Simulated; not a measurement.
# RaBr2 (fluorite): response to moved atoms and strain

Aim: move atoms of RaBr2 (fluorite) or strain its cell, and read the forces, the stress and the rise in energy. The start comes from a prototype table, not from a measured structure.

Method: DFT PBEsol, scalar-relativistic, plane waves, PAW.

1 further run of the same task is left out (set aside as unsound or not needed).

## (1) The system as given

Symmetry: Fm-3m, No. 225, cubic system. Conventional cell: a = 7.774 Å, b = 7.774 Å, c = 7.774 Å, α = 90.00°, β = 90.00°, γ = 90.00°. Around Ra (site symmetry m-3m) lie 8 Br at 3.37 Å. Around Br (site symmetry -43m) lie 4 Ra at 3.37 Å.

As a file:

```
Ra Br
1.0
     0.00000    3.88718    3.88718
     3.88718    0.00000    3.88718
     3.88718    3.88718    0.00000
Ra Br
1 2
Direct
  0.00000 0.00000 0.00000
  0.25000 0.25000 0.25000
  0.75000 0.75000 0.75000
```

An earlier run at PBEsol left this cell at 39.157 Å³/atom and 0.01 GPa (6×6×6 mesh).

The changes: atom 3 (Br) moved 0.2 Å along y; strain e3 = +0.02, atoms carried along.

## (2) Atom 3 (Br) moved 0.2 Å along y

input.yaml

```yaml
crystal:
  lattice:
    - [0.0, 3.8871817516, 3.8871817516]
    - [3.8871817516, 0.0, 3.8871817516]
    - [3.8871817516, 3.8871817516, 0.0]
  atoms:
    - { symbol: Ra, position: [0.0, 0.0, 0.0] }
    - { symbol: Br, position: [0.25, 0.25, 0.25] }
    - { symbol: Br, position: [0.7757255787, 0.7242744213, 0.7757255787] }
basis:
  ecutwfc: 600
  ecutrho_ratio: 5
kpoints:
  mp_grid: { grid: [6, 6, 6] }
hamiltonian:
  xc: pbesol
scf:
  occupations: { method: gaussian, width: 0.05 }
output:
  forces: true
  stress: true
  eigenvalues: true
  write_density: true
  write_potential: true
  elf: true
  volumetric_format: npy
```

The run is started by

```sh
> dft run input.yaml --threads 4 --pin off --max-ram 4096MiB --backend cpu --events-out ev --progress --plain --runs-dir out
```

Log, cut to the lines that bear on the results:

```text
Warning: RAYON_NUM_THREADS=4 ignored (pool sized by the plan → 4); use --threads N
[...]
Pseudopotentials: kind: paw
Pseudopotential: Ra, paw, valence charge 20, recommended cutoff 540 eV (normal), Ra.paw
Pseudopotential: Br, paw, valence charge 7, recommended cutoff 420 eV (normal), Br.paw
Functional definition: PBEsol
[...]
Crystal: 3 atoms, lattice volume = 117.472 Å³
Basis set: ecut = 600 eV, 3839 PW (Γ), exchange–correlation on 100×100×100 points (8 copies of the dense FFT grid, shifted against one another)
Bands: 21, of which v1, the nominal top of the filled ones, is band 17 counted from 1 (16 counted from 0)
Symmetry: 4 space group operations
Space group: Imm2 (ITA 44), of the structure as read, at distance tolerance 4.9e-5 Å
k-points: 46 of 216 (time reversal used)
[...]
SCF iter   1: F=—  HF=-20667.073432 eV  |F-HF|=—  |Δ(HF+E_count)|=         —  Δρ=4.16e-2  dr2=5.08e0  ethr=3.10e-3  ⟨swp⟩=10.2  Hψ=6710  notcnv=0
[...]
SCF iter   7: F=-20664.876820 eV  HF=-20664.876819 eV  |F-HF|=1.24e-7  |Δ(HF+E_count)|=   7.53e-7  Δρ=1.13e-5  dr2=6.01e-8  ethr=2.94e-10  ⟨swp⟩=13.8  Hψ=10588  notcnv=0
[...]
SCF converged after 7 iterations
Free energy (F): -20664.876820 eV
[...]
E sigma→0 (E₀):  -20664.876820 eV
Fermi energy:    5.990028 eV
[...]
--- Forces (eV/Å), atoms counted from 1 ---
  atom   1  Ra     0.00000000     0.26314958    -0.00000000
  atom   2  Br    -0.00000000     0.17099575     0.00000000
  atom   3  Br     0.00000000    -0.43411713    -0.00000000
[...]
--- Stress (GPa, compression-positive) ---
        0.194157       0.000000       0.806661
        0.000000       0.256965       0.000000
        0.806661       0.000000       0.194157
  P = ⅓ Tr σ = 0.2151 GPa (2.151 kbar)
--- Band table (eV; the first three rows and the last of 46) ---
  k-point 0: bands = ["-57.4727", "-57.4693", "-57.4681", "-57.4600", "-57.4593", "-23.5210", "-9.1137", "-8.6217", "-5.3213", "-5.2794", "-5.2684", "1.9856", "2.0022", "2.1042", "3.6390", "3.7335", "3.7601", "8.1092", "9.2814", "9.3316", "12.2077"]
[...]
```

It took 5.2 s on 4 threads of Arm Neoverse V2, shared host; peak memory 0.69 GiB.

In short: volume 39.157 Å³/atom, pressure 0.22 GPa, mesh gap 4.24 eV.

Forces on the atoms, as numbers:

| atom | x (eV/Å) | y (eV/Å) | z (eV/Å) |
| --- | --- | --- | --- |
| Ra1 | 0.000 | 0.263 | 0.000 |
| Br2 | 0.000 | 0.171 | 0.000 |
| Br3 | 0.000 | -0.434 | 0.000 |

Axes a, b and c in the maps are those of this run's conventional cell (a, b, c = 5.497, 5.497, 7.774 Å).

Density in a lattice plane of the grid's cell (edges 5.50 and 7.77 Å, at 0.000 of the third edge), which holds Ra and Br.

Ten even steps from '0' (0.00 e/Å³) to '9' (41.28 e/Å³):
```
2100000000000001
0000000000000000
0000000000000000
0000000000000000
0000000000000000
0000000000000000
0000000000000000
0000000000000000
0000000000000000
0000000000000000
0000000000000000
0000000000000000
0000000000000000
0000000000000000
0000000000000000
0000000000000000
0000000000000000
0000000000000000
2100000000000001
9200000000000002
```
Columns run along the first of these edges and rows up along the second, over one cell in 16 and 20 even steps from the bottom left corner. Atoms in the plane (fractional): Ra at (0.00, 0.00), Br at (0.50, 0.75), Br at (0.50, 0.28).

ELF in the same plane.

Ten even steps from '0' (0.00) to '9' (0.88):
```
0377302454203773
7785127999721587
8751279999972157
3201599515995102
0002798000897200
0003799515997300
0002689999986200
0001367888763100
0000011222110000
0000000000000000
0000135666531000
0002579999975200
0003799868997300
0003898101898300
0002799101997200
3200499979994002
8751169999961157
7786115777511687
0277400111004772
0058500000005850
```
Columns run along the first of these edges and rows up along the second, over one cell in 16 and 20 even steps from the bottom left corner. Atoms in the plane (fractional): Ra at (0.00, 0.00), Br at (0.50, 0.75), Br at (0.50, 0.28).

Both are smooth fields of the valence electrons: close to the nuclei they are not physical.

Outside the cores ELF peaks at 0.89 in the shell around Br, 0.9 Å from Br.

## (3) Strain e3 = +0.02, atoms carried along

input.yaml

```yaml
crystal:
  lattice:
    - [0.0, 3.8871817516, 3.9649253866]
    - [3.8871817516, 0.0, 3.9649253866]
    - [3.8871817516, 3.8871817516, 0.0]
  atoms:
    - { symbol: Ra, position: [0.0, 0.0, 0.0] }
    - { symbol: Br, position: [0.25, 0.25, 0.25] }
    - { symbol: Br, position: [0.75, 0.75, 0.75] }
basis:
  ecutwfc: 600
  ecutrho_ratio: 5
kpoints:
  mp_grid: { grid: [6, 6, 6] }
hamiltonian:
  xc: pbesol
scf:
  occupations: { method: gaussian, width: 0.05 }
output:
  forces: true
  stress: true
  eigenvalues: true
```

The run is started by

```sh
> dft run input.yaml --threads 4 --pin off --max-ram 4096MiB --backend cpu --events-out ev --progress --plain --runs-dir out
```

Log, cut to the lines that bear on the results:

```text
Warning: RAYON_NUM_THREADS=4 ignored (pool sized by the plan → 4); use --threads N
[...]
[... 4 set-up lines as earlier in the session ...]
[...]
Crystal: 3 atoms, lattice volume = 119.821 Å³
Basis set: ecut = 600 eV, 3951 PW (Γ), exchange–correlation on 100×100×100 points (8 copies of the dense FFT grid, shifted against one another)
Bands: 21, of which v1, the nominal top of the filled ones, is band 17 counted from 1 (16 counted from 0)
Symmetry: 16 space group operations
Space group: I4/mmm (ITA 139), of the structure as read, at distance tolerance 4.9e-5 Å
k-points: 30 of 216
[...]
SCF iter   1: F=—  HF=-20667.086725 eV  |F-HF|=—  |Δ(HF+E_count)|=         —  Δρ=4.11e-2  dr2=5.05e0  ethr=3.10e-3  ⟨swp⟩=10.0  Hψ=4351  notcnv=0
[...]
SCF iter   7: F=-20664.913850 eV  HF=-20664.913850 eV  |F-HF|=5.38e-10  |Δ(HF+E_count)|=   2.73e-7  Δρ=1.71e-6  dr2=5.28e-9  ethr=2.94e-10  ⟨swp⟩=10.5  Hψ=4465  notcnv=0
[...]
SCF converged after 7 iterations
Free energy (F): -20664.913850 eV
[...]
E sigma→0 (E₀):  -20664.913850 eV
Fermi energy:    5.781351 eV
[...]
--- Forces (eV/Å), atoms counted from 1 ---
  atom   1  Ra     0.00000000     0.00000000     0.00000000
  atom   2  Br     0.00000000     0.00000000    -0.00000000
  atom   3  Br    -0.00000000     0.00000000     0.00000000
[...]
--- Stress (GPa, compression-positive) ---
       -0.326008       0.000000      -0.000000
        0.000000      -0.326008      -0.000000
       -0.000000      -0.000000      -0.819919
  P = ⅓ Tr σ = -0.4906 GPa (-4.906 kbar)
--- Band table (eV; the first three rows and the last of 30) ---
  k-point 0: bands = ["-57.7443", "-57.7422", "-57.7397", "-57.7381", "-57.7381", "-23.7812", "-9.2505", "-8.7920", "-5.5267", "-5.5261", "-5.5261", "1.8841", "1.8841", "1.9295", "3.4446", "3.5576", "3.5576", "7.8683", "9.0462", "9.1724", "12.0000"]
[...]
```

Run time: 1.8 s. Hardware: 4 threads of Arm Neoverse V2, shared host; peak memory 0.7 GiB.

In short: volume 39.940 Å³/atom, pressure -0.49 GPa, gap on the mesh 4.17 eV.

## (4) Results

| change | change of free energy (meV/atom) | largest force (eV/Å) | largest change of stress (GPa) |
| --- | --- | --- | --- |
| atom 3 (Br) moved 0.2 Å along y | 14.36 | 0.434 | 0.81 |
| strain e3 = +0.02, atoms carried along | 2.01 | 0.000 | 0.83 |

Moving atom 3 by 0.20 Å meets a restoring force of 0.434 eV/Å along the move, a force constant of about 2.2 eV/Å². The strain e3 = +0.02 changes that stress component by -0.83 GPa (compression positive), a ratio of 41 GPa; that is a secant over a finite strain with the atoms carried along, not the elastic constant. No change lowers the energy by more than 0.5 meV/atom; other distortions weren't tried. Spin–orbit coupling is left out, though the cell holds Ra; in elements this heavy it can shift levels and gaps by tenths of an eV.

The gaps are Kohn-Sham values of a semilocal functional, not quasiparticle or optical gaps. Such gaps usually fall short of the measured ones.
